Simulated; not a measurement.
# AlIn3N4: a trial structure relaxed, part 4 of 4

Aim: relax a trial structure of AlIn3N4 and see where it ends, then test the end with a random kick.

DFT PBE, scalar-relativistic, plane waves, PAW. The steps go on from the part before.

## 9. Kicked and relaxed without symmetry

Atoms are moved at random (σ = 0.1 Å a coordinate) and the cell is strained at random (σ = 1.5 % a component).

input.yaml

```yaml
crystal:
  lattice:
    - [3.4510040915, -0.02745283, 0.0811666402]
    - [-0.02745283, 3.4728907143, 0.0480086951]
    - [0.2311430246, 0.1367171902, 9.7814404897]
  atoms:
    - { symbol: Al, position: [0.9844103198, -0.0113422783, 0.0002669943] }
    - { symbol: In, position: [0.4708466, 0.4892887602, 0.2184976828] }
    - { symbol: In, position: [1.0161953907, -0.0206081671, 0.4743562855] }
    - { symbol: In, position: [0.5284557364, 0.4891191392, 0.7805844352] }
    - { symbol: "N", position: [0.5246362706, 0.9898524687, 0.0925045659] }
    - { symbol: "N", position: [0.0015814659, 0.5193103082, 0.3778346218] }
    - { symbol: "N", position: [0.498844965, 0.0253870772, 0.6531409831] }
    - { symbol: "N", position: [-0.0249707485, 0.518992692, 0.9028144314] }
basis:
  ecutwfc: 420
kpoints:
  mp_grid: { grid: [6, 6, 2] }
hamiltonian:
  xc: pbe
scf:
  occupations: { method: gaussian, width: 0.2 }
  lower_state_search: "off"
output:
  forces: true
  stress: true
  eigenvalues: true
relax:
  adjacent_minimum: "off"
  f_tol: 0.025
  max_steps: 60
  cell: { stress_tol: 0.25 }
```

Launch:

```console
$ dft run input.yaml --threads 1 --pin off --max-ram 2560MiB --backend cpu --events-out ev --progress --plain --runs-dir out
```

The program printed:

```text
Warning: RAYON_NUM_THREADS=1 ignored (pool sized by the plan → 1); use --threads N
Engine: dft, x86_64-unknown-linux-gnu
Pseudopotentials: kind: paw
Pseudopotential: Al, paw, valence charge 3, recommended cutoff 420 eV (normal), Al.paw
Pseudopotential: In, paw, valence charge 13, recommended cutoff 420 eV (normal), In.paw
Pseudopotential: N, paw, valence charge 5, recommended cutoff 420 eV (normal), N.paw
Functional definition: PBE
  parameter kappa = 0.804
  parameter beta = 0.06672455060314922
  exchange = pbe_x(kappa = kappa, mu = beta*pi^2/3)
  correlation = pbe_c(beta = beta)
Crystal: 8 atoms, lattice volume = 117.134 Å³
Basis set: ecut = 420 eV, 2285 PW (Γ), exchange–correlation on 48×48×144 points (8 copies of the dense FFT grid, shifted against one another)
Bands: 39, of which v1, the nominal top of the filled ones, is band 31 counted from 1 (30 counted from 0)
Symmetry: 1 space group operations
Space group: P1 (ITA 1), of the structure as read, at distance tolerance 4.9e-5 Å
k-points: 40 of 72 (time reversal used)
Non-local potential: Al, projectors of the file, l = 0: 2, l = 1: 2, l = 2: 1
Non-local potential: In, projectors of the file, l = 0: 2, l = 1: 2, l = 2: 2, l = 3: 2
Non-local potential: N, projectors of the file, l = 0: 2, l = 1: 2, l = 2: 1
PAW form: soft (Blöchl's): semilocal exchange-correlation on the pseudo side does not see the compensation charge
PAW one-centre angular grid: Al, 110 points (default); XC on 64 Gauss nodes
PAW one-centre angular grid: In, 590 points (default); XC on 64 Gauss nodes
PAW one-centre angular grid: N, 110 points (default); XC on 64 Gauss nodes
Initial density: superposition of atomic densities (neutral atoms: chi_scale 0, normalization atom), corrected by the library's trained network
Initial wavefunctions: pseudopotential atomic-orbital guess
Functional: x = pbe(κ = 0.804, μ = 0.2195149727645171), c = pbe(β = 0.06672455060314922)
SCF iter   1: F=—  HF=-18866.384253 eV  |F-HF|=—  |Δ(HF+E_count)|=         —  Δρ=5.45e-3  dr2=7.34e-2  ethr=1.77e-3  ⟨swp⟩=6.3  Hψ=6500  notcnv=0
preconditioner: auto → Resta (q_TF=auto, 2.454 Å⁻¹)  ε∞=4.5  [insulator: Δε(μ)=0.468 eV  Ē_g=14.360 eV  σ=0.200 eV  W_gap=0.88  n_scr=26 (ndim 8)  ℏωp=27.0 eV  f_vac=0.001  D(μ)=0.39/eV (n_scr^D=2)  ε∞_Penn≈4.5]
SCF iter   2: F=—  HF=-18866.376401 eV  |F-HF|=—  |Δ(HF+E_count)|=   7.85e-3  Δρ=2.59e-3  dr2=1.90e-2  ethr=1.18e-4  ⟨swp⟩=1.0  Hψ=1880  notcnv=0
SCF iter   3: F=—  HF=-18866.373418 eV  |F-HF|=—  |Δ(HF+E_count)|=   2.98e-3  Δρ=4.74e-4  dr2=2.50e-4  ethr=3.07e-5  ⟨swp⟩=2.0  Hψ=1667  notcnv=0
SCF iter   4: F=—  HF=-18866.373424 eV  |F-HF|=—  |Δ(HF+E_count)|=   5.92e-6  Δρ=1.34e-4  dr2=2.98e-5  ethr=4.03e-7  ⟨swp⟩=2.9  Hψ=2634  notcnv=0
SCF iter   5: F=—  HF=-18866.373447 eV  |F-HF|=—  |Δ(HF+E_count)|=   2.37e-5  Δρ=4.04e-5  dr2=2.13e-6  ethr=4.80e-8  ⟨swp⟩=2.0  Hψ=2226  notcnv=0
SCF iter   6: F=—  HF=-18866.373449 eV  |F-HF|=—  |Δ(HF+E_count)|=   1.24e-6  Δρ=1.00e-5  dr2=1.77e-7  ethr=3.44e-9  ⟨swp⟩=2.1  Hψ=2130  notcnv=0
SCF iter   7: F=-18866.373449 eV  HF=-18866.373449 eV  |F-HF|=4.17e-9  |Δ(HF+E_count)|=   1.29e-7  Δρ=2.67e-6  dr2=8.88e-9  ethr=1.61e-10  ⟨swp⟩=9.6  Hψ=6401  notcnv=0
SCF 1 converged in 7 iterations: F = -18866.373449 eV  dr2 = 8.88e-9
relax step   1: F+E_penalty+E_count = -18866.37344867 eV  Δ(F+E_penalty+E_count) = +0.000e0 eV  max|allowed force component| = 6.123e0 eV/Å  Δτ_max = 0.0000 Å  P = +5.511 GPa  Ω = 117.134 Å³  (7 SCF iters, dr2 threshold 1.00e-7 eV, accepted)
Crystal: 8 atoms, lattice volume = 115.949 Å³
Basis set: ecut = 420 eV, 2253 PW (Γ), exchange–correlation on 48×48×144 points (8 copies of the dense FFT grid, shifted against one another)
Initial density: handed on by an earlier stage of this run
Initial wavefunctions: those handed on with the density
iter 1 solved again at ethr=4.71e-4 eV; its pass at ethr=3.10e-3 eV (dr2=2.92e-1 eV) is discarded
SCF iter   1: F=—  HF=-18868.247497 eV  |F-HF|=—  |Δ(HF+E_count)|=         —  Δρ=1.87e-2  dr2=2.96e-1  ethr=4.71e-4  ⟨swp⟩=1.0  Hψ=8318  notcnv=0
preconditioner: auto → Resta (q_TF=auto, 2.458 Å⁻¹)  ε∞=4.5  [insulator: Δε(μ)=1.169 eV  Ē_g=14.513 eV  σ=0.200 eV  W_gap=0.72  n_scr=26 (ndim 8)  ℏωp=27.2 eV  f_vac=0.000  D(μ)=0.30/eV (n_scr^D=2)  ε∞_Penn≈4.5]
SCF iter   2: F=—  HF=-18868.169756 eV  |F-HF|=—  |Δ(HF+E_count)|=   7.77e-2  Δρ=8.04e-3  dr2=5.77e-2  ethr=4.71e-4  ⟨swp⟩=2.9  Hψ=2808  notcnv=0
SCF iter   3: F=—  HF=-18868.156345 eV  |F-HF|=—  |Δ(HF+E_count)|=   1.34e-2  Δρ=1.29e-3  dr2=2.19e-3  ethr=9.31e-5  ⟨swp⟩=2.0  Hψ=2564  notcnv=0
SCF iter   4: F=—  HF=-18868.156463 eV  |F-HF|=—  |Δ(HF+E_count)|=   1.18e-4  Δρ=2.78e-4  dr2=1.39e-4  ethr=3.53e-6  ⟨swp⟩=2.5  Hψ=2621  notcnv=0
SCF iter   5: F=—  HF=-18868.156512 eV  |F-HF|=—  |Δ(HF+E_count)|=   4.92e-5  Δρ=7.38e-5  dr2=7.15e-6  ethr=2.25e-7  ⟨swp⟩=2.0  Hψ=2720  notcnv=0
SCF iter   6: F=-18868.156517 eV  HF=-18868.156517 eV  |F-HF|=2.02e-7  |Δ(HF+E_count)|=   4.62e-6  Δρ=1.72e-5  dr2=4.14e-7  ethr=1.29e-9  ⟨swp⟩=8.3  Hψ=7587  notcnv=0
SCF 2 converged in 6 iterations: F = -18868.156517 eV  dr2 = 4.14e-7
relax step   2: F+E_penalty+E_count = -18868.15651704 eV  Δ(F+E_penalty+E_count) = -1.783e0 eV  max|allowed force component| = 1.794e0 eV/Å  Δτ_max = 0.1946 Å  P = +1.640 GPa  Ω = 115.949 Å³  energy of the carried Pulay correction = +2.771e-3 eV  (6 SCF iters, dr2 threshold 8.00e-7 eV, accepted)
Crystal: 8 atoms, lattice volume = 115.769 Å³
Basis set: ecut = 420 eV, 2263 PW (Γ), exchange–correlation on 48×48×144 points (8 copies of the dense FFT grid, shifted against one another)
iter 1 solved again at ethr=2.10e-4 eV; its pass at ethr=3.10e-3 eV (dr2=1.30e-1 eV) is discarded
SCF iter   1: F=—  HF=-18868.640117 eV  |F-HF|=—  |Δ(HF+E_count)|=         —  Δρ=1.21e-2  dr2=1.33e-1  ethr=2.10e-4  ⟨swp⟩=1.0  Hψ=7810  notcnv=0
preconditioner: auto → Kerker (q_TF=auto, 2.459 Å⁻¹)  [metal: Δε(μ)=0.166 eV  Ē_g=14.523 eV  σ=0.200 eV  W_gap=0.40  n_scr=26 (ndim 8)  ℏωp=27.2 eV  f_vac=0.000  D(μ)=0.25/eV (n_scr^D=0)]
SCF iter   2: F=—  HF=-18868.605647 eV  |F-HF|=—  |Δ(HF+E_count)|=   3.45e-2  Δρ=6.16e-3  dr2=4.47e-2  ethr=2.10e-4  ⟨swp⟩=2.0  Hψ=2571  notcnv=0
SCF iter   3: F=—  HF=-18868.592665 eV  |F-HF|=—  |Δ(HF+E_count)|=   1.30e-2  Δρ=1.16e-3  dr2=4.76e-3  ethr=7.21e-5  ⟨swp⟩=3.0  Hψ=2956  notcnv=0
SCF iter   4: F=—  HF=-18868.591972 eV  |F-HF|=—  |Δ(HF+E_count)|=   6.93e-4  Δρ=3.51e-4  dr2=1.14e-3  ethr=7.68e-6  ⟨swp⟩=2.2  Hψ=1870  notcnv=0
SCF iter   5: F=—  HF=-18868.591871 eV  |F-HF|=—  |Δ(HF+E_count)|=   1.01e-4  Δρ=1.66e-4  dr2=3.56e-4  ethr=1.84e-6  ⟨swp⟩=1.6  Hψ=1951  notcnv=0
SCF iter   6: F=—  HF=-18868.591865 eV  |F-HF|=—  |Δ(HF+E_count)|=   5.64e-6  Δρ=8.83e-5  dr2=5.34e-5  ethr=5.75e-7  ⟨swp⟩=1.6  Hψ=1601  notcnv=0
SCF iter   7: F=—  HF=-18868.591859 eV  |F-HF|=—  |Δ(HF+E_count)|=   6.67e-6  Δρ=3.78e-5  dr2=3.74e-6  ethr=8.62e-8  ⟨swp⟩=2.0  Hψ=1826  notcnv=0
SCF iter   8: F=-18868.591859 eV  HF=-18868.591859 eV  |F-HF|=3.10e-8  |Δ(HF+E_count)|=   7.51e-7  Δρ=1.22e-5  dr2=2.27e-7  ethr=1.29e-9  ⟨swp⟩=8.0  Hψ=6540  notcnv=0
SCF 3 converged in 8 iterations: F = -18868.591859 eV  dr2 = 2.27e-7
relax step   3: F+E_penalty+E_count = -18868.59185938 eV  Δ(F+E_penalty+E_count) = -4.353e-1 eV  max|allowed force component| = 1.831e-1 eV/Å  Δτ_max = 0.1028 Å  P = +0.559 GPa  Ω = 115.769 Å³  energy of the carried Pulay correction = +3.194e-3 eV  (8 SCF iters, dr2 threshold 8.00e-7 eV, accepted)
Crystal: 8 atoms, lattice volume = 116.378 Å³
Basis set: ecut = 420 eV, 2277 PW (Γ), exchange–correlation on 48×48×144 points (8 copies of the dense FFT grid, shifted against one another)
iter 1 solved again at ethr=1.26e-5 eV; its pass at ethr=3.10e-3 eV (dr2=7.78e-3 eV) is discarded
SCF iter   1: F=—  HF=-18868.598671 eV  |F-HF|=—  |Δ(HF+E_count)|=         —  Δρ=2.44e-3  dr2=7.72e-3  ethr=1.26e-5  ⟨swp⟩=1.2  Hψ=7346  notcnv=0
preconditioner: auto → Resta (q_TF=auto, 2.456 Å⁻¹)  ε∞=4.5  [insulator: Δε(μ)=1.154 eV  Ē_g=14.500 eV  σ=0.200 eV  W_gap=0.53  n_scr=26 (ndim 8)  ℏωp=27.1 eV  f_vac=0.000  D(μ)=0.27/eV (n_scr^D=2)  ε∞_Penn≈4.5]
SCF iter   2: F=—  HF=-18868.597114 eV  |F-HF|=—  |Δ(HF+E_count)|=   1.56e-3  Δρ=1.19e-3  dr2=2.05e-3  ethr=1.25e-5  ⟨swp⟩=2.0  Hψ=2586  notcnv=0
SCF iter   3: F=—  HF=-18868.596692 eV  |F-HF|=—  |Δ(HF+E_count)|=   4.21e-4  Δρ=1.57e-4  dr2=3.44e-5  ethr=3.30e-6  ⟨swp⟩=2.0  Hψ=2034  notcnv=0
SCF iter   4: F=—  HF=-18868.596760 eV  |F-HF|=—  |Δ(HF+E_count)|=   6.73e-5  Δρ=3.66e-5  dr2=1.68e-6  ethr=5.55e-8  ⟨swp⟩=2.0  Hψ=2037  notcnv=0
iter 5 did not close the SCF: its close was put off for the readings that it lacked (scf_convergence_deferred on its scf_iter line)
SCF iter   5: F=-18868.596761 eV  HF=-18868.596761 eV  |F-HF|=5.13e-8  |Δ(HF+E_count)|=   7.80e-7  Δρ=7.96e-6  dr2=7.14e-8  ethr=2.71e-9  ⟨swp⟩=2.6  Hψ=2841  notcnv=0
SCF iter   6: F=-18868.596761 eV  HF=-18868.596761 eV  |F-HF|=5.49e-10  |Δ(HF+E_count)|=   6.37e-8  Δρ=2.09e-6  dr2=5.20e-9  ethr=1.15e-10  ⟨swp⟩=3.4  Hψ=5588  notcnv=0
SCF 4 converged in 6 iterations: F = -18868.596761 eV  dr2 = 5.20e-9
relax step   4: F+E_penalty+E_count = -18868.59676062 eV  Δ(F+E_penalty+E_count) = -4.901e-3 eV  max|allowed force component| = 1.356e-1 eV/Å  Δτ_max = 0.0242 Å  P = -0.113 GPa  Ω = 116.378 Å³  energy of the carried Pulay correction = +1.764e-3 eV  (6 SCF iters, dr2 threshold 8.00e-7 eV, accepted)
Crystal: 8 atoms, lattice volume = 116.246 Å³
Basis set: ecut = 420 eV, 2273 PW (Γ), exchange–correlation on 48×48×144 points (8 copies of the dense FFT grid, shifted against one another)
iter 1 solved again at ethr=1.46e-6 eV; its pass at ethr=3.10e-3 eV (dr2=9.08e-4 eV) is discarded
SCF iter   1: F=—  HF=-18868.598703 eV  |F-HF|=—  |Δ(HF+E_count)|=         —  Δρ=6.69e-4  dr2=1.01e-3  ethr=1.46e-6  ⟨swp⟩=2.1  Hψ=7201  notcnv=0
preconditioner: auto → Resta (q_TF=auto, 2.457 Å⁻¹)  ε∞=4.5  [insulator: Δε(μ)=1.141 eV  Ē_g=14.496 eV  σ=0.200 eV  W_gap=0.50  n_scr=26 (ndim 8)  ℏωp=27.1 eV  f_vac=0.000  D(μ)=0.26/eV (n_scr^D=2)  ε∞_Penn≈4.5]
SCF iter   2: F=—  HF=-18868.598532 eV  |F-HF|=—  |Δ(HF+E_count)|=   1.71e-4  Δρ=3.51e-4  dr2=2.82e-4  ethr=1.46e-6  ⟨swp⟩=1.9  Hψ=1624  notcnv=0
SCF iter   3: F=—  HF=-18868.598531 eV  |F-HF|=—  |Δ(HF+E_count)|=   1.41e-6  Δρ=5.23e-5  dr2=3.64e-6  ethr=4.55e-7  ⟨swp⟩=2.0  Hψ=2014  notcnv=0
iter 4 did not close the SCF: its close was put off for the readings that it lacked (scf_convergence_deferred on its scf_iter line)
SCF iter   4: F=-18868.598530 eV  HF=-18868.598530 eV  |F-HF|=5.74e-8  |Δ(HF+E_count)|=   7.61e-7  Δρ=1.49e-5  dr2=2.51e-7  ethr=5.88e-9  ⟨swp⟩=2.0  Hψ=2701  notcnv=0
iter 5 did not close the SCF: its close was put off for the readings that it lacked (scf_convergence_deferred on its scf_iter line)
SCF iter   5: F=-18868.598530 eV  HF=-18868.598530 eV  |F-HF|=2.71e-9  |Δ(HF+E_count)|=   8.91e-8  Δρ=3.61e-6  dr2=1.49e-8  ethr=4.05e-10  ⟨swp⟩=2.0  Hψ=2012  notcnv=0
SCF iter   6: F=-18868.598530 eV  HF=-18868.598530 eV  |F-HF|=9.09e-11  |Δ(HF+E_count)|=   6.25e-9  Δρ=8.43e-7  dr2=8.79e-10  ethr=2.40e-11  ⟨swp⟩=2.2  Hψ=4858  notcnv=0
SCF 5 converged in 6 iterations: F = -18868.598530 eV  dr2 = 8.79e-10
relax step   5: F+E_penalty+E_count = -18868.59852994 eV  Δ(F+E_penalty+E_count) = -1.769e-3 eV  max|allowed force component| = 1.457e-2 eV/Å  Δτ_max = 0.0103 Å  P = +0.011 GPa  Ω = 116.246 Å³  energy of the carried Pulay correction = +2.073e-3 eV  (6 SCF iters, dr2 threshold 8.00e-7 eV, accepted)
Initial wavefunctions: pseudopotential atomic-orbital guess (no wavefunctions were taken with the density)
iter 1 solved again at ethr=4.52e-8 eV; its pass at ethr=3.10e-3 eV (dr2=2.80e-5 eV) is discarded
SCF iter   1: F=—  HF=-18868.598801 eV  |F-HF|=—  |Δ(HF+E_count)|=         —  Δρ=1.90e-4  dr2=4.20e-6  ethr=4.52e-8  ⟨swp⟩=3.0  Hψ=10912  notcnv=0
preconditioner: auto → Resta (q_TF=auto, 2.457 Å⁻¹)  ε∞=4.5  [insulator: Δε(μ)=1.140 eV  Ē_g=14.497 eV  σ=0.200 eV  W_gap=0.50  n_scr=26 (ndim 8)  ℏωp=27.1 eV  f_vac=0.000  D(μ)=0.26/eV (n_scr^D=2)  ε∞_Penn≈4.5]
SCF iter   2: F=—  HF=-18868.598882 eV  |F-HF|=—  |Δ(HF+E_count)|=   8.09e-5  Δρ=1.00e-4  dr2=1.17e-6  ethr=6.78e-9  ⟨swp⟩=2.0  Hψ=2015  notcnv=0
SCF iter   3: F=—  HF=-18868.598890 eV  |F-HF|=—  |Δ(HF+E_count)|=   8.33e-6  Δρ=3.17e-6  dr2=4.96e-9  ethr=1.88e-9  ⟨swp⟩=2.0  Hψ=2801  notcnv=0
iter 4 did not close the SCF: its close was put off for the readings that it lacked (scf_convergence_deferred on its scf_iter line)
SCF iter   4: F=-18868.598890 eV  HF=-18868.598890 eV  |F-HF|=4.98e-10  |Δ(HF+E_count)|=   5.76e-9  Δρ=1.01e-6  dr2=6.48e-10  ethr=7.99e-12  ⟨swp⟩=2.6  Hψ=2669  notcnv=0
iter 5 did not close the SCF: its close was put off for the readings that it lacked (scf_convergence_deferred on its scf_iter line)
SCF iter   5: F=-18868.598890 eV  HF=-18868.598890 eV  |F-HF|=1.82e-11  |Δ(HF+E_count)|=  5.64e-10  Δρ=1.80e-7  dr2=3.62e-11  ethr=1.04e-12  ⟨swp⟩=2.7  Hψ=2727  notcnv=0
SCF iter   6: F=-18868.598890 eV  HF=-18868.598890 eV  |F-HF|=3.64e-12  |Δ(HF+E_count)|=  1.82e-11  Δρ=4.96e-8  dr2=3.10e-12  ethr=1.00e-12  ⟨swp⟩=2.5  Hψ=4097  notcnv=0
SCF 6 converged in 6 iterations: F = -18868.598890 eV  dr2 = 3.10e-12
relax step   6: F+E_penalty+E_count = -18868.59889032 eV  Δ(F+E_penalty+E_count) = -3.604e-4 eV  max|allowed force component| = 1.431e-2 eV/Å  Δτ_max = 0.0000 Å  P = +0.022 GPa  Ω = 116.246 Å³  stress off target by 1.65e-1 GPa  SCF on the basis re-selected at this cell (its energy is not comparable with the rows above)  (6 SCF iters)
basis re-selected at this cell: Δ(F+E_penalty+E_count) = -3.604e-4 eV, ΔP = +0.011 GPa vs the last step (what re-selecting the basis moved, of the pressure what is left beyond the Pulay correction that the steps carried, after the strain that the cell walked since its last selection, with what the two solves' SCF thresholds leave and, on support functions, any second-order correction that the steps lacked; it is no measure of the basis error at this ecutwfc). This SCF's stress stands 1.65e-1 GPa from its target on what of the cell is left free (relax.cell.stress_tol is 2.50e-1 GPa) and its largest allowed force component is 1.43e-2 eV/Å (relax.f_tol is 2.50e-2 eV/Å): within both
SCF converged after 6 iterations
Free energy (F): -18868.598890 eV
Harris-Foulkes:  -18868.598890 eV  (|F-HF|=3.64e-12)
Internal energy: -18868.593595 eV  (E = F + TS)
E sigma→0 (E₀):  -18868.596242 eV
Entropy (-TS):   -0.005296 eV (-0.662 meV/atom)
Fermi energy:    9.065443 eV
--- Per-component energies (eV) ---
  E_band       = -10.806876
  E_kinetic    = 1274.448039
  E_local      = -4330.984140  (includes V_loc(G=0)·N_el)
  E_nonlocal   = 1299.426563
  E_hartree    = 1689.262795
  E_xc         = -923.478631
  E_vxc        = -629.777364  (∫ρ·V_xc dr)
  E_paw        = -13449.184635  (= ΣΔE_a)
  E_vpaw       = -1002.445979  (= ΣTr[D̂ρ^β])
  E_aug_tail   = 0.000437  (compensation charges beyond the density's cutoff)
  E_ewald      = -4428.084024
  E_smearing   = -0.005296  (= −TS)
  E_closure    = 0.000000  (closes the sum)
  Σ components = -18868.598890   (vs F -18868.598890, Δ=0.00e0)
--- Forces (eV/Å), atoms counted from 1 ---
  atom   1  Al     0.00168353    -0.00775802     0.00399116
  atom   2  In    -0.00086379    -0.00335817    -0.00394799
  atom   3  In    -0.00253139     0.01207030     0.00623286
  atom   4  In     0.00169683    -0.00840777     0.00281752
  atom   5  N      0.00331735    -0.00117420    -0.01071165
  atom   6  N      0.00072562    -0.00683654     0.00311012
  atom   7  N      0.00173314     0.00115468    -0.00756184
  atom   8  N     -0.00576119     0.01430960     0.00606968
  max |Σ_I F_I| component: 1.26e-7 eV/Å
--- Stress (GPa, compression-positive) ---
        0.031249       0.036112      -0.097727
        0.036112       0.054869      -0.079351
       -0.097727      -0.079351      -0.018968
  P = ⅓ Tr σ = 0.0224 GPa (0.224 kbar)
--- Band table (eV; the first three rows and the last of 40) ---
  k-point 0: bands = ["-5.8695", "-5.7900", "-5.6664", "-5.1043", "-4.3819", "-4.3810", "-4.2932", "-4.2750", "-4.2746", "-4.2327", "-4.1455", "-4.1357", "-4.1353", "-4.0943", "-4.0767", "-4.0363", "-3.9850", "-3.7278", "-2.4587", "3.7307", "5.0102", "6.1102", "6.2876", "6.2887", "7.5281", "7.5305", "7.9225", "7.9241", "8.4392", "8.9046", "8.9080", "9.0647", "11.6783", "12.2679", "12.7691", "15.0726", "15.7424", "16.0201", "18.2290"]
  k-point 1: bands = ["-5.8723", "-5.7730", "-5.6801", "-5.0420", "-4.3858", "-4.3849", "-4.3755", "-4.2895", "-4.2671", "-4.2667", "-4.2263", "-4.1403", "-4.1396", "-4.1393", "-4.0942", "-4.0769", "-4.0362", "-3.0986", "-2.7968", "3.9050", "4.7107", "6.3399", "6.3412", "6.5447", "7.2427", "7.2435", "7.6004", "8.3591", "8.3626", "8.6994", "8.7013", "10.2047", "10.8269", "12.4103", "12.8208", "15.0960", "15.1807", "17.5557", "17.6442"]
  k-point 2: bands = ["-5.7940", "-5.7847", "-5.6720", "-5.1429", "-4.3948", "-4.3660", "-4.3152", "-4.2890", "-4.2793", "-4.1844", "-4.1645", "-4.1592", "-4.1115", "-4.0944", "-4.0810", "-4.0555", "-3.7032", "-3.4439", "-2.3234", "3.8638", "4.4740", "5.3427", "5.8918", "6.4504", "7.0428", "7.5702", "7.6415", "7.8141", "8.0146", "8.2637", "8.8364", "10.4694", "12.2518", "12.7899", "13.0280", "15.3486", "15.6741", "16.1132", "17.3729"]
  k-point 39: bands = ["-5.8513", "-5.8496", "-5.3840", "-5.3833", "-4.3657", "-4.3437", "-4.3388", "-4.2246", "-4.2244", "-4.0824", "-4.0732", "-4.0678", "-4.0538", "-4.0191", "-4.0144", "-2.5944", "-2.5926", "-1.8330", "-1.8309", "3.7040", "3.8915", "4.2753", "4.4329", "5.9928", "6.1594", "6.1635", "6.2093", "6.3423", "6.3959", "6.3994", "6.7568", "12.7594", "12.7630", "12.8929", "12.8965", "14.9229", "14.9289", "15.0515", "17.1456"]
--- Relaxed structure (5 steps of the walk, 5 accepted, 1 SCFs on fresh bases) ---
  F+E_penalty+E_count = -18868.59889032 eV   max|allowed force component| = 1.431e-2 eV/Å   (the final SCF, on the basis selected at the relaxed cell)
  cell:  # Å, volume = 116.2465 Å³
    - [3.4421032216010876, -0.0015786586463563262, 0.0020560478945248067]
    - [-0.0015947326357405238, 3.442026055876209, 0.001447758037927807]
    - [0.005575562087881014, 0.003882985829490343, 9.811650936714658]
  atoms:
    - { symbol: Al, position: [0.9998557212136165, 5.2128687614427514e-5, -1.3943296617272992e-5] }
    - { symbol: In, position: [0.5000426344759754, 0.4999176138682942, 0.23151771256407339] }
    - { symbol: In, position: [1.0003139910064238, -0.0006263981474484442, 0.49996701766393425] }
    - { symbol: In, position: [0.5003976074198261, 0.5003507456537257, 0.7684854965344525] }
    - { symbol: N, position: [0.4996192627243712, 1.0000863554320578, 0.0955843523250026] }
    - { symbol: N, position: [-0.00028810316111127867, 0.49991700879917444, 0.36581103939175613] }
    - { symbol: N, position: [0.499915285000066, 0.0004088094840409564, 0.6341986073311033] }
    - { symbol: N, position: [0.00014360122083291373, 0.49989373632254114, 0.9044497174862954] }
```

Wall time 41 s (1 thread of AMD EPYC 9R45 (Zen 5), shared host); peak memory 0.47 GiB.

The steps of the relaxation:

| step | E - E(step 1) (eV/cell) | largest force component (eV/Å) | pressure (GPa) | volume (Å³) |
| --- | --- | --- | --- | --- |
| 1 | 0.0000 | 6.1230 | 5.51 | 117.13 |
| 2 | -1.7831 | 1.7940 | 1.64 | 115.95 |
| 3 | -2.2184 | 0.1831 | 0.56 | 115.77 |
| 4 | -2.2233 | 0.1356 | -0.11 | 116.38 |
| 5 | -2.2251 | 0.0146 | 0.01 | 116.25 |
| 6 | -2.2254 | 0.0143 | 0.02 | 116.25 |

Step 1 is the start. Step 6 repeats the geometry before it on a plane-wave basis chosen anew for that cell, so its energy need not be comparable with the rows above.

|  | before | after | change |
| --- | --- | --- | --- |
| a (Å) | 3.452 | 3.442 | -0.3 % |
| b (Å) | 3.473 | 3.442 | -0.9 % |
| c (Å) | 9.785 | 9.812 | +0.3 % |
| α (°) | 88.42 | 89.95 | +1.7 % |
| β (°) | 87.31 | 89.93 | +3.0 % |
| γ (°) | 90.89 | 90.05 | -0.9 % |
| volume (Å³/atom) | 14.64 | 14.53 | -0.8 % |
| shortest distance (Å) | 1.789 | 1.959 | +9.5 % |
| space group (0.01 Å) | P1 | C2 | changed |

Change from the reference: 0.0 meV/atom, -0.0 % in volume. At a tolerance of 0.1 Å, which suits this loose relaxation, its space group is P-4m2.

## 10. What came out

What follows sums up all 4 parts. Changes of volume or cell count from the first structure of part 1.

| quantity | value |
| --- | --- |
| symmetry at the end (tolerance 0.02 Å) | space group P-4m2 (No. 115) |
| conventional cell | a = 3.443 Å, b = 3.443 Å, c = 9.806 Å, α = 90.00°, β = 90.00°, γ = 90.00° |
| volume | 14.53 Å³/atom |
| energy over the elements (uncorrected; H, N, O, F and Cl as molecules) | -0.19 eV/atom |
| gap on the mesh | 0.16 eV |

The space group P-4m2 (No. 115) is kept, and the volume per atom shrinks by 12.8 % from the first guess. It lies below the elements, which doesn't yet make it stable: competing phases were not computed in this session. It survived the kick, though modes of other wave vectors, which need another repeat, weren't probed. Other magnetic orders were not searched.

Counted by bands, a gap of 0.16 eV stays open on the mesh in one run that reads as metallic: the smearing reaches across it.
